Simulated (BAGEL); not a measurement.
# PBE0/cc-pVDZ (density fitting with qzvpp-jkfit) run of Be2N2H6 ((HBe-mu-NH2)2)

Aim: the energy change on altering one bond length of Be2N2H6 ((HBe-mu-NH2)2) at PBE0/cc-pVDZ (density fitting with qzvpp-jkfit), from 2 runs. 

The calculation is run with BAGEL 1.2.2.

1 further run of the same task is left out (set aside as unsound or not needed). Runs told in other sessions of the task aren't counted.

**1. Starting point**

Be2N2H6: 10 atoms, total charge 0, spin state singlet. The shape comes from GFN2-xTB, which is rough for such elements, and wasn't checked as a minimum.

Bond lengths: Be1–N3 1.701 Å, N3–Be4 1.700 Å, Be1–N6 1.700 Å, Be4–N6 1.700 Å, Be1–H2 1.289 Å, Be4–H5 1.288 Å, N3–H7 1.012 Å, N3–H8 1.012 Å, N6–H9 1.011 Å, N6–H10 1.012 Å. Some angles: Be1–N3–Be4 75.7°, N3–Be1–N6 94.5°, N3–Be4–N6 94.5°, Be1–N6–Be4 75.7°, Be1–N3–H7 123.8°, Be1–N3–H8 113.4°, Be4–N3–H7 123.7°, Be4–N3–H8 113.6°, H2–Be1–N3 131.6°, H2–Be1–N6 131.5°.

**2. A single-point energy at PBE0/cc-pVDZ (density fitting with qzvpp-jkfit)**

File input.json:

```json
{ "bagel": [

{
  "title": "molecule",
  "basis": "cc-pvdz.json",
  "df_basis": "qzvpp-jkfit",
  "angstrom": "true",
  "geometry": [
    { "atom": "Be", "xyz": [    0.584630,    0.812780,   -0.389140 ] },
    { "atom": "H", "xyz": [    1.133520,    1.978690,   -0.384310 ] },
    { "atom": "N", "xyz": [    1.034230,   -0.649480,    0.353710 ] },
    { "atom": "Be", "xyz": [   -0.604830,   -0.457300,    0.760260 ] },
    { "atom": "H", "xyz": [   -1.220060,   -0.534600,    1.889720 ] },
    { "atom": "N", "xyz": [   -1.013580,    0.320630,   -0.695030 ] },
    { "atom": "H", "xyz": [    1.776570,   -0.729660,    1.036090 ] },
    { "atom": "H", "xyz": [    1.202220,   -1.398910,   -0.304940 ] },
    { "atom": "H", "xyz": [   -1.787770,    0.965360,   -0.783780 ] },
    { "atom": "H", "xyz": [   -1.104930,   -0.307510,   -1.482590 ] }
  ]
},
{
  "title": "ks",
  "xc_func": "pbe0"
},
{
  "title": "print",
  "file": "orbitals.molden",
  "orbitals": "true"
}

]}
```

The basis set cc-pVDZ is read from a file made from the Basis Set Exchange's data (not shown).

Launch:

```bash
$ BAGEL_NUM_THREADS=1 BAGEL input.json > input.out
```

The program printed:

```text
* using 1 threads per process

  ===============================================================
  ===============================================================

  *** Geometry ***

  { "atom" : "Be", "xyz" : [      1.104791,      1.535932,     -0.735368 ] },
  { "atom" : "H", "xyz" : [      2.142042,      3.739182,     -0.726241 ] },
  { "atom" : "N", "xyz" : [      1.954411,     -1.227339,      0.668415 ] },
  { "atom" : "Be", "xyz" : [     -1.142963,     -0.864172,      1.436683 ] },
  { "atom" : "H", "xyz" : [     -2.305579,     -1.010248,      3.571053 ] },
  { "atom" : "N", "xyz" : [     -1.915389,      0.605903,     -1.313416 ] },
  { "atom" : "H", "xyz" : [      3.357231,     -1.378858,      1.957926 ] },
  { "atom" : "H", "xyz" : [      2.271867,     -2.643557,     -0.576253 ] },
  { "atom" : "H", "xyz" : [     -3.378396,      1.824266,     -1.481130 ] },
  { "atom" : "H", "xyz" : [     -2.088015,     -0.581110,     -2.801689 ] },

  Number of auxiliary basis functions:      364

  Since a DF basis is specified, we compute 2- and 3-index integrals:
    o Being stored without compression. Storage requirement is 0.022 GB

  Number of basis functions:       86
  Number of electrons      :       28

    * METHOD: MOLECULE                             0.15

  *** Kohn-Sham DFT ***

    * Removing 20467 points whose weight is below 1.00e-10
    * Grid points: 128593

  === Nuclear Repulsion ===
    88.6172190661

       - DIIS with orbital gradients will be used.

  === KS iteration (pbe0 / cc-pvdz.json) ===
      0       -120.16948400          0.09413493           0.30
      1       -113.89451958          0.12724456           0.30
      2       -125.37566920          0.10393029           0.30
      3       -142.04367302          0.02553247           0.29
      4       -142.49475660          0.00980908           0.29
      5       -142.52701259          0.00342039           0.30
      6       -142.53108948          0.00164836           0.29
      7       -142.53231458          0.00008257           0.30
      8       -142.53231830          0.00001251           0.30
      9       -142.53231840          0.00000739           0.30
     10       -142.53231842          0.00000206           0.30
     11       -142.53231843          0.00000036           0.30
     12       -142.53231843          0.00000010           0.30
     13       -142.53231843          0.00000006           0.30
     14       -142.53231843          0.00000002           0.30
     15       -142.53231843          0.00000000           0.30
    * SCF iteration converged.

    * Permanent dipole moment:
           (   -0.058708,     0.986481,     1.030666) a.u.

    * METHOD: KS                                   5.57

    * METHOD: PRINT                                0.02

  ===============================================================
```

Wall time 6 s (1 thread of Arm Neoverse V1, shared host); peak memory 0.48 GiB.

**3. The distorted shape, same level**

File input.json:

```json
{ "bagel": [

{
  "title": "molecule",
  "basis": "cc-pvdz.json",
  "df_basis": "qzvpp-jkfit",
  "angstrom": "true",
  "geometry": [
    { "atom": "Be", "xyz": [    0.145514,   -0.119956,   -0.393004 ] },
    { "atom": "H", "xyz": [    1.133520,    1.978690,   -0.384310 ] },
    { "atom": "N", "xyz": [    0.595114,   -1.582216,    0.349846 ] },
    { "atom": "Be", "xyz": [   -1.043946,   -1.390036,    0.756396 ] },
    { "atom": "H", "xyz": [   -1.659176,   -1.467336,    1.885856 ] },
    { "atom": "N", "xyz": [   -1.452696,   -0.612106,   -0.698894 ] },
    { "atom": "H", "xyz": [    1.337454,   -1.662396,    1.032226 ] },
    { "atom": "H", "xyz": [    0.763104,   -2.331646,   -0.308804 ] },
    { "atom": "H", "xyz": [   -2.226886,    0.032624,   -0.787644 ] },
    { "atom": "H", "xyz": [   -1.544046,   -1.240246,   -1.486454 ] }
  ]
},
{
  "title": "ks",
  "xc_func": "pbe0"
},
{
  "title": "print",
  "file": "orbitals.molden",
  "orbitals": "true"
}

]}
```

The basis set cc-pVDZ is read from a file made from the Basis Set Exchange's data (not shown).

Launch:

```bash
$ BAGEL_NUM_THREADS=1 BAGEL input.json > input.out
```

The program printed:

```text
* using 1 threads per process

  ===============================================================
  ===============================================================

  *** Geometry ***

  { "atom" : "Be", "xyz" : [      0.274982,     -0.226684,     -0.742670 ] },
  { "atom" : "H", "xyz" : [      2.142042,      3.739182,     -0.726241 ] },
  { "atom" : "N", "xyz" : [      1.124602,     -2.989955,      0.661113 ] },
  { "atom" : "Be", "xyz" : [     -1.972772,     -2.626787,      1.429381 ] },
  { "atom" : "H", "xyz" : [     -3.135388,     -2.772863,      3.563751 ] },
  { "atom" : "N", "xyz" : [     -2.745198,     -1.156713,     -1.320718 ] },
  { "atom" : "H", "xyz" : [      2.527422,     -3.141473,      1.950624 ] },
  { "atom" : "H", "xyz" : [      1.442058,     -4.406172,     -0.583555 ] },
  { "atom" : "H", "xyz" : [     -4.208205,      0.061650,     -1.488431 ] },
  { "atom" : "H", "xyz" : [     -2.917824,     -2.343725,     -2.808991 ] },

  Number of auxiliary basis functions:      364

  Since a DF basis is specified, we compute 2- and 3-index integrals:
    o Being stored without compression. Storage requirement is 0.022 GB

  Number of basis functions:       86
  Number of electrons      :       28

    * METHOD: MOLECULE                             0.15

  *** Kohn-Sham DFT ***

    * Removing 19705 points whose weight is below 1.00e-10
    * Grid points: 129355

  === Nuclear Repulsion ===
    86.8786770809

       - DIIS with orbital gradients will be used.

  === KS iteration (pbe0 / cc-pvdz.json) ===
      0       -120.21513480          0.09402229           0.30
      1       -113.30550324          0.12279670           0.30
      2       -125.46587841          0.10385060           0.30
      3       -141.19027544          0.02582022           0.30
      4       -140.98044092          0.03918535           0.30
      5       -142.36695032          0.01208783           0.30
      6       -142.42817465          0.00729336           0.30
      7       -142.44682944          0.00327652           0.30
      8       -142.45402462          0.00135991           0.31
      9       -142.45514348          0.00028275           0.30
     10       -142.45517819          0.00009105           0.30
     11       -142.45518075          0.00005491           0.30
     12       -142.45518214          0.00000798           0.30
     13       -142.45518219          0.00000304           0.30
     14       -142.45518219          0.00000043           0.30
     15       -142.45518219          0.00000019           0.31
     16       -142.45518219          0.00000008           0.30
     17       -142.45518219          0.00000003           0.30
     18       -142.45518219          0.00000003           0.31
     19       -142.45518219          0.00000001           0.30
    * SCF iteration converged.

    * Permanent dipole moment:
           (    0.410845,     1.886818,     0.945216) a.u.

    * METHOD: KS                                   6.87

    * METHOD: PRINT                                0.02

  ===============================================================
```

Run time: 7.2 s. Hardware: 1 thread of Arm Neoverse V1, shared host; peak memory 0.49 GiB.

**4. Summary of results**

Level: PBE0/cc-pVDZ (density fitting with qzvpp-jkfit).

```
                                                          quantity          value
                                         first shape: total energy  -142.53232 Eh
                                        first shape: dipole moment         3.63 D
                                          first shape: HOMO energy       -7.31 eV
                                          first shape: LUMO energy       -0.43 eV
                                        first shape: HOMO–LUMO gap        6.88 eV
                                     distorted shape: total energy  -142.45518 Eh
                                    distorted shape: dipole moment         5.46 D
                                      distorted shape: HOMO energy       -5.75 eV
                                      distorted shape: LUMO energy       -0.98 eV
                                    distorted shape: HOMO–LUMO gap        4.77 eV
energy change with the Be1–H2 bond stretched from 1.289 to 2.320 Å       2.099 eV
```

With the Be1–H2 bond stretched from 1.289 to 2.320 Å the energy rises by 2.10 eV (48 kcal/mol). The first shape isn't relaxed at this level, so the change isn't measured from a minimum. A restricted reference can't describe the breaking bond well at this length.
